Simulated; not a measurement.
# SrSi2B2O8 (Pekovite): the cost of one run

Method: DFT, PBE, plane-wave PAW, default files, scalar-relativistic, as far as a step names no other.

## (1) The structure to begin with

Symmetry: Pnma, No. 62, orthorhombic system. Conventional cell: a = 8.155 Å, b = 7.919 Å, c = 8.921 Å, α = 90.00°, β = 90.00°, γ = 90.00°. Sr (site symmetry m) has 7 O at 2.51 to 2.61 Å as nearest neighbours. Si (site symmetry 1) is surrounded by 4 O at 1.61 to 1.62 Å. B (site symmetry 1) has 4 O at 1.46 to 1.50 Å as nearest neighbours. Around O (site symmetry 1) lie 1 B at 1.49 Å and 1 Si at 1.61 Å. O (site symmetry 1) has 1 B at 1.50 Å and 1 Si at 1.62 Å as nearest neighbours. O (site symmetry 1) is surrounded by 1 B at 1.46 Å and 1 Si at 1.62 Å. Around O (site symmetry m) lie 2 Si at 1.62 Å. O (site symmetry m) is surrounded by 2 B at 1.46 Å.

Coordinates:

```
CELL_PARAMETERS angstrom
8.15500 0.00000 0.00000
0.00000 7.91900 0.00000
0.00000 0.00000 8.92100
ATOMIC_POSITIONS crystal
Sr 0.38756 0.25000 0.07841
Sr 0.11244 0.75000 0.57841
Sr 0.88756 0.25000 0.42159
Sr 0.61244 0.75000 0.92159
Si 0.06105 0.94094 0.19163
Si 0.43895 0.05906 0.69163
Si 0.56105 0.55906 0.30837
Si 0.93895 0.44094 0.80837
Si 0.93895 0.05906 0.80837
Si 0.56105 0.94094 0.30837
Si 0.43895 0.44094 0.69163
Si 0.06105 0.55906 0.19163
B 0.26500 0.08080 0.41530
B 0.23500 0.91920 0.91530
B 0.76500 0.41920 0.08470
B 0.73500 0.58080 0.58470
B 0.73500 0.91920 0.58470
B 0.76500 0.08080 0.08470
B 0.23500 0.58080 0.91530
B 0.26500 0.41920 0.41530
O 0.20020 0.98330 0.06880
O 0.29980 0.01670 0.56880
O 0.70020 0.51670 0.43120
O 0.79980 0.48330 0.93120
O 0.79980 0.01670 0.93120
O 0.70020 0.98330 0.43120
O 0.29980 0.48330 0.56880
O 0.20020 0.51670 0.06880
O 0.13440 0.96370 0.35970
O 0.36560 0.03630 0.85970
O 0.63440 0.53630 0.14030
O 0.86560 0.46370 0.64030
O 0.86560 0.03630 0.64030
O 0.63440 0.96370 0.14030
O 0.36560 0.46370 0.85970
O 0.13440 0.53630 0.35970
O 0.41030 0.07250 0.32070
O 0.08970 0.92750 0.82070
O 0.91030 0.42750 0.17930
O 0.58970 0.57250 0.67930
O 0.58970 0.92750 0.67930
O 0.91030 0.07250 0.17930
O 0.08970 0.57250 0.82070
O 0.41030 0.42750 0.32070
O 0.49240 0.75000 0.32770
O 0.00760 0.25000 0.82770
O 0.99240 0.75000 0.17230
O 0.50760 0.25000 0.67230
O 0.19510 0.25000 0.41270
O 0.30490 0.75000 0.91270
O 0.69510 0.25000 0.08730
O 0.80490 0.75000 0.58730
```

## (2) Gradients at the starting positions

File input.yaml:

```yaml
crystal:
  lattice:
    - [8.155, 0.0, 0.0]
    - [0.0, 7.919, 0.0]
    - [0.0, 0.0, 8.921]
  atoms:
    - { symbol: Sr, position: [0.38756, 0.25, 0.07841] }
    - { symbol: Sr, position: [0.11244, 0.75, 0.57841] }
    - { symbol: Sr, position: [0.88756, 0.25, 0.42159] }
    - { symbol: Sr, position: [0.61244, 0.75, 0.92159] }
    - { symbol: Si, position: [0.06105, 0.94094, 0.19163] }
    - { symbol: Si, position: [0.43895, 0.05906, 0.69163] }
    - { symbol: Si, position: [0.56105, 0.55906, 0.30837] }
    - { symbol: Si, position: [0.93895, 0.44094, 0.80837] }
    - { symbol: Si, position: [0.93895, 0.05906, 0.80837] }
    - { symbol: Si, position: [0.56105, 0.94094, 0.30837] }
    - { symbol: Si, position: [0.43895, 0.44094, 0.69163] }
    - { symbol: Si, position: [0.06105, 0.55906, 0.19163] }
    - { symbol: B, position: [0.265, 0.0808, 0.4153] }
    - { symbol: B, position: [0.235, 0.9192, 0.9153] }
    - { symbol: B, position: [0.765, 0.4192, 0.0847] }
    - { symbol: B, position: [0.735, 0.5808, 0.5847] }
    - { symbol: B, position: [0.735, 0.9192, 0.5847] }
    - { symbol: B, position: [0.765, 0.0808, 0.0847] }
    - { symbol: B, position: [0.235, 0.5808, 0.9153] }
    - { symbol: B, position: [0.265, 0.4192, 0.4153] }
    - { symbol: O, position: [0.2002, 0.9833, 0.0688] }
    - { symbol: O, position: [0.2998, 0.0167, 0.5688] }
    - { symbol: O, position: [0.7002, 0.5167, 0.4312] }
    - { symbol: O, position: [0.7998, 0.4833, 0.9312] }
    - { symbol: O, position: [0.7998, 0.0167, 0.9312] }
    - { symbol: O, position: [0.7002, 0.9833, 0.4312] }
    - { symbol: O, position: [0.2998, 0.4833, 0.5688] }
    - { symbol: O, position: [0.2002, 0.5167, 0.0688] }
    - { symbol: O, position: [0.1344, 0.9637, 0.3597] }
    - { symbol: O, position: [0.3656, 0.0363, 0.8597] }
    - { symbol: O, position: [0.6344, 0.5363, 0.1403] }
    - { symbol: O, position: [0.8656, 0.4637, 0.6403] }
    - { symbol: O, position: [0.8656, 0.0363, 0.6403] }
    - { symbol: O, position: [0.6344, 0.9637, 0.1403] }
    - { symbol: O, position: [0.3656, 0.4637, 0.8597] }
    - { symbol: O, position: [0.1344, 0.5363, 0.3597] }
    - { symbol: O, position: [0.4103, 0.0725, 0.3207] }
    - { symbol: O, position: [0.0897, 0.9275, 0.8207] }
    - { symbol: O, position: [0.9103, 0.4275, 0.1793] }
    - { symbol: O, position: [0.5897, 0.5725, 0.6793] }
    - { symbol: O, position: [0.5897, 0.9275, 0.6793] }
    - { symbol: O, position: [0.9103, 0.0725, 0.1793] }
    - { symbol: O, position: [0.0897, 0.5725, 0.8207] }
    - { symbol: O, position: [0.4103, 0.4275, 0.3207] }
    - { symbol: O, position: [0.4924, 0.75, 0.3277] }
    - { symbol: O, position: [0.0076, 0.25, 0.8277] }
    - { symbol: O, position: [0.9924, 0.75, 0.1723] }
    - { symbol: O, position: [0.5076, 0.25, 0.6723] }
    - { symbol: O, position: [0.1951, 0.25, 0.4127] }
    - { symbol: O, position: [0.3049, 0.75, 0.9127] }
    - { symbol: O, position: [0.6951, 0.25, 0.0873] }
    - { symbol: O, position: [0.8049, 0.75, 0.5873] }
kpoints:
  mp_grid: { grid: [3, 3, 3] }
scf:
  occupations: { method: fermi_dirac, width: 0.02 }
hamiltonian:
  xc: pbe
  pseudopotentials: { kind: paw }
output:
  forces: true
  stress: true
  populations: true
  efg:
    quadrupole_moments_barn: { Sr: 0.305, B: 0.04059, O: -0.02558 }
    contact_densities: true
```

Command:

```
$ dft run input.yaml --threads 1 --pin off --max-ram 3072MiB --backend cpu --events-out ev --progress --plain --runs-dir out
```

**Question.** How long does this run take on 1 thread of an Arm CPU, shared host, and how much memory does it need?

About 2.2 min, with a peak of 1.4 GiB.
